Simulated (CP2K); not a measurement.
# BSi2NH8 (SMILES NB[SiH2][SiH3]): PM6

Aim: the energy difference between two shapes of BSi2NH8 at PM6, from 2 runs. 

The calculation is run with CP2K 2026.2.

3 further runs of the same task are left out: 1 that didn't finish, 2 set aside as unsound or not needed.

## (1) The molecule

BSi2NH8 has 12 atoms, charge 0, and is taken as a singlet. As SMILES, `NB[SiH2][SiH3]`. The coordinates come from a GFN2-xTB relaxation. This is one conformer, not always the lowest.

Bond lengths: N1–B2 1.381 Å, B2–Si3 1.959 Å, Si3–Si4 2.319 Å, N1–H5 1.008 Å, N1–H6 1.008 Å, B2–H7 1.178 Å, Si3–H8 1.484 Å, Si3–H9 1.478 Å, Si4–H10 1.467 Å, Si4–H11 1.465 Å, Si4–H12 1.469 Å. Some angles: N1–B2–Si3 120.6°, B2–Si3–Si4 113.8°, N1–B2–H7 116.2°, Si3–B2–H7 123.2°, B2–N1–H5 124.3°, B2–N1–H6 123.8°, B2–Si3–H8 112.6°, B2–Si3–H9 114.1°, Si4–Si3–H8 106.5°, Si4–Si3–H9 107.1°.

## (2) Energy and forces at PM6

Contents of job.inp:

```
&GLOBAL
  PROJECT job
  RUN_TYPE ENERGY_FORCE
  PRINT_LEVEL MEDIUM
&END GLOBAL

&FORCE_EVAL
  METHOD Quickstep
  &DFT
    CHARGE 0
    MULTIPLICITY 1
    # Quickstep
    &QS
      METHOD PM6
      EPS_DEFAULT 1.0E-10
      &SE
        &COULOMB
          CUTOFF [angstrom] 50
          RC_RANGE [angstrom] 0
        &END COULOMB
        &EXCHANGE
          CUTOFF [angstrom] 50
          RC_RANGE [angstrom] 0
        &END EXCHANGE
      &END SE
    &END QS
    &POISSON
      PERIODIC NONE
      POISSON_SOLVER ANALYTIC
    &END POISSON
    &SCF
      SCF_GUESS ATOMIC
      EPS_SCF 1.0E-07
      MAX_SCF 40
      &OT ON
        MINIMIZER CG
        PRECONDITIONER FULL_ALL
      &END OT
      &OUTER_SCF
        EPS_SCF 1.0E-07
        MAX_SCF 5
      &END OUTER_SCF
    &END SCF
    &PRINT
      &MOMENTS
        PERIODIC F
        REFERENCE COM
        MAX_MOMENT 1
      &END MOMENTS
      &MO_CUBES
        NLUMO 5
        NHOMO -1
        WRITE_CUBE F
      &END MO_CUBES
      &HIRSHFELD OFF
      &END HIRSHFELD
    &END PRINT
  &END DFT
  &SUBSYS
    # box in angstrom
    &CELL
      ABC [angstrom] 13.2 12.1 12.2
      PERIODIC NONE
    &END CELL
    &COORD
      N      4.648645     7.208100     7.372400
      B      5.956465     6.847240     7.629550
      Si     6.654615     5.124720     7.010560
      Si     8.034565     5.285400     5.153700
      H      4.241005     8.091690     7.635710
      H      3.985655     6.613720     6.900860
      H      6.612735     7.643500     8.197860
      H      5.577465     4.168250     6.652970
      H      7.398655     4.368680     8.040420
      H      9.214345     6.122290     5.399050
      H      8.556165     4.008310     4.661300
      H      7.361795     5.902140     4.002140
    &END COORD
  &END SUBSYS
  # extra output
  &PRINT
    &FORCES ON
    &END FORCES
  &END PRINT
&END FORCE_EVAL
```

Launch:

```sh
$ OMP_NUM_THREADS=1 cp2k.psmp -i job.inp -o job.out
```

Log:

```text
CP2K| version string:                                       CP2K version 2026.2
[...]
 GLOBAL| Method name                                                        CP2K
[...]
 GLOBAL| Run type                                                   ENERGY_FORCE
[...]
                             - Atoms:                                         12
[...]
                             - Spherical basis functions:                     34
[...]
 Number of electrons:                                                         24
[...]
     1 OT CG       0.15E+00    0.0     0.26473643       -13.3676070353 -1.34E+01
[...]
     8 OT CG       0.46E+00    0.0     0.00000005       -17.9393390717 -2.38E-12
  *** SCF run converged in     8 steps ***
  Core-core repulsion energy [eV]:                           1162.49110430290307
  Core Hamiltonian energy [eV]:                              -721.74670284911895
  Two-electron integral energy [eV]:                        -1857.79728613112366
  Electronic energy [eV]:                                   -1650.64534591468077
  Total energy [eV]:                                         -488.15424161177754
  Atomic reference energy [eV]:                               489.58030018266965
  Heat of formation [kcal/mol]:                                32.88569449067413
[...]
 SE_DIPOLE| Moment [Debye]          2.57508642      -0.99829812      -0.10696815
 SE_DIPOLE| Derivative [a.u.]       0.00000000       0.00000000       0.00000000
 *** WARNING in qs_scf_post_se.F:140 :: Printing of MO cube files not ***
 *** implemented for Semi-Empirical method.                           ***
 ENERGY| Total FORCE_EVAL ( QS ) energy [hartree]            -17.939339071657290
 FORCES| Atomic forces [hartree/bohr]
 FORCES|   Atom     x               y               z               |f|
 FORCES|      1 -1.47126508E-02  3.19019843E-03 -2.69601069E-03   1.52940490E-02
 FORCES|      2 -1.45602112E-02  1.78885516E-02  3.00209352E-03   2.32596775E-02
 FORCES|      3  2.77074629E-02 -2.51698645E-02 -3.04715249E-02   4.82673742E-02
 FORCES|      4 -1.64295387E-02  5.19441101E-03  2.08373506E-02   2.70389872E-02
 FORCES|      5  4.03469109E-03 -2.56052215E-03  3.93376788E-04   4.79476289E-03
 FORCES|      6  2.53965675E-03  1.96524170E-03  1.32963616E-03   3.47562421E-03
 FORCES|      7  9.51251013E-03  5.87525248E-03  5.67395619E-03   1.25379512E-02
 FORCES|      8 -8.18516014E-03 -2.96726772E-03 -2.25725340E-03   8.99426023E-03
 FORCES|      9  5.44021280E-03 -1.37877564E-03  9.39741309E-03   1.09456983E-02
 FORCES|     10  9.25831514E-03  6.44906386E-03  3.68809635E-03   1.18705046E-02
 FORCES|     11  2.20961143E-03 -1.26582066E-02 -1.06597328E-03   1.28937534E-02
 FORCES|     12 -6.81489933E-03  4.17191747E-03 -7.83116044E-03   1.11881554E-02
 FORCES| Sum     5.27355937E-16 -5.82867088E-16 -1.94289029E-16
[...]
```

Run time: 0.58 s. Hardware: 1 thread of Arm Neoverse V2, shared host.

## (3) The distorted shape

Contents of run.inp:

```
&GLOBAL
   PROJECT_NAME run
   RUN_TYPE ENERGY_FORCE
   PRINT_LEVEL MEDIUM
&END GLOBAL

&FORCE_EVAL
   METHOD QUICKSTEP
   &DFT
      &QS
         METHOD PM6
         EPS_DEFAULT 1.0E-10
         &SE
            &COULOMB
               CUTOFF [angstrom] 50
               RC_RANGE [angstrom] 0
            &END COULOMB
            &EXCHANGE
               CUTOFF [angstrom] 50
               RC_RANGE [angstrom] 0
            &END EXCHANGE
         &END SE
      &END QS
      &POISSON
         PERIODIC NONE
         POISSON_SOLVER ANALYTIC
      &END POISSON
      # SCF settings
      &SCF
         SCF_GUESS ATOMIC
         EPS_SCF 1.0E-07
         MAX_SCF 40
         &OT
            MINIMIZER CG
            PRECONDITIONER FULL_ALL
         &END OT
         &OUTER_SCF
            EPS_SCF 1.0E-07
            MAX_SCF 5
         &END OUTER_SCF
      &END SCF
      &PRINT
         &MOMENTS
            PERIODIC F
            REFERENCE COM
            MAX_MOMENT 1
         &END MOMENTS
         &MO_CUBES
            NLUMO 5
            NHOMO -1
            WRITE_CUBE F
         &END MO_CUBES
         &HIRSHFELD OFF
         &END HIRSHFELD
      &END PRINT
   &END DFT
   # atoms, cell and kinds
   &SUBSYS
      &CELL
         ABC 13.3 12.2 12.2
         PERIODIC NONE
      &END CELL
      &COORD
         N      4.972048     7.383811     7.327178
         B      6.210280     6.959035     7.659306
         Si     6.861487     5.174971     7.110114
         Si     8.172246     5.334170     5.192147
         H      4.353525     8.184894     7.653284
         H      3.992174     6.632683     6.912576
         H      6.845604     7.714426     8.181888
         H      5.861630     4.320714     6.622329
         H      7.604498     4.445188     8.090244
         H      9.307826     6.331548     5.452245
         H      8.856831     4.015106     4.765583
         H      7.497243     5.911993     4.018112
      &END COORD
   &END SUBSYS
   # extra output
   &PRINT
      &FORCES ON
      &END FORCES
   &END PRINT
&END FORCE_EVAL
```

Launch:

```sh
$ OMP_NUM_THREADS=1 cp2k.psmp -i run.inp > run.out 2>&1
```

Log:

```text
CP2K| version string:                                       CP2K version 2026.2
[...]
 GLOBAL| Method name                                                        CP2K
[...]
 GLOBAL| Run type                                                   ENERGY_FORCE
[...]
                             - Atoms:                                         12
[...]
                             - Spherical basis functions:                     34
[...]
 Number of electrons:                                                         24
[...]
     1 OT CG       0.15E+00    0.0     0.25811932       -13.4524977256 -1.35E+01
[...]
     9 OT CG       0.43E+00    0.0     0.00000003       -17.8853050473 -1.16E-12
  *** SCF run converged in     9 steps ***
  Core-core repulsion energy [eV]:                           1153.44735608709425
  Core Hamiltonian energy [eV]:                              -719.49824052735596
  Two-electron integral energy [eV]:                        -1841.26603318878369
  Electronic energy [eV]:                                   -1640.13125712174769
  Total energy [eV]:                                         -486.68390103465362
  Atomic reference energy [eV]:                               489.58030018266965
  Heat of formation [kcal/mol]:                                66.79255638505646
[...]
 SE_DIPOLE| Moment [Debye]          3.45217687      -0.54990728      -0.67625662
 SE_DIPOLE| Derivative [a.u.]       0.00000000       0.00000000       0.00000000
 *** WARNING in qs_scf_post_se.F:140 :: Printing of MO cube files not ***
 *** implemented for Semi-Empirical method.                           ***
 ENERGY| Total FORCE_EVAL ( QS ) energy [hartree]            -17.885305047335748
 FORCES| Atomic forces [hartree/bohr]
 FORCES|   Atom     x               y               z               |f|
 FORCES|      1 -1.45925856E-01 -3.23623899E-02 -2.50047078E-02   1.51548393E-01
 FORCES|      2 -1.96140674E-02 -1.52341082E-02 -1.07104074E-02   2.70463033E-02
 FORCES|      3  3.59286074E-02  4.78479376E-03 -4.08784028E-02   5.46333497E-02
 FORCES|      4  1.17945904E-02  1.68976543E-03  2.35167061E-02   2.63629121E-02
 FORCES|      5  3.53310420E-02 -1.29115810E-02 -6.65473725E-03   3.82004840E-02
 FORCES|      6  8.43533038E-02  4.90517363E-02  2.55805472E-02   1.00875751E-01
 FORCES|      7  3.55622535E-02  3.19954295E-02  2.47057262E-02   5.38400807E-02
 FORCES|      8 -2.91699083E-02 -2.04981260E-02 -4.96851820E-03   3.59964289E-02
 FORCES|      9  1.04694253E-02 -9.73401031E-03  1.98279847E-02   2.44439931E-02
 FORCES|     10 -3.65789963E-03 -6.37437350E-03 -1.39254243E-03   7.48010973E-03
 FORCES|     11 -7.62956457E-03  9.12538231E-03  3.93231544E-03   1.25278076E-02
 FORCES|     12 -7.44192593E-03  4.67481689E-04 -7.95396360E-03   1.09025840E-02
 FORCES| Sum     1.66533454E-16  5.55111512E-17 -3.46944695E-17
[...]
```

Wall time 0.6 s (1 thread of Arm Neoverse V2, shared host).

## (4) Results

At PM6:

| quantity | value |
| --- | --- |
| first shape: total energy | -17.93934 Eh |
| first shape: dipole moment | 2.76 D |
| first shape: heat of formation at this unrelaxed shape | 32.9 kcal/mol |
| first shape: largest force on an atom | 2.482 eV/Å |
| distorted shape: total energy | -17.88531 Eh |
| distorted shape: dipole moment | 3.56 D |
| distorted shape: heat of formation at this unrelaxed shape | 66.8 kcal/mol |
| distorted shape: largest force on an atom | 7.793 eV/Å |
| energy change with the atoms displaced | 1.470 eV |

**Reading.** With the atoms displaced the energy rises by 1.47 eV (34 kcal/mol). The first shape isn't relaxed at this level, so the change isn't measured from a minimum. The largest force (first shape) is 2.48 eV/Å: the shape isn't a stationary point for this species at this level.
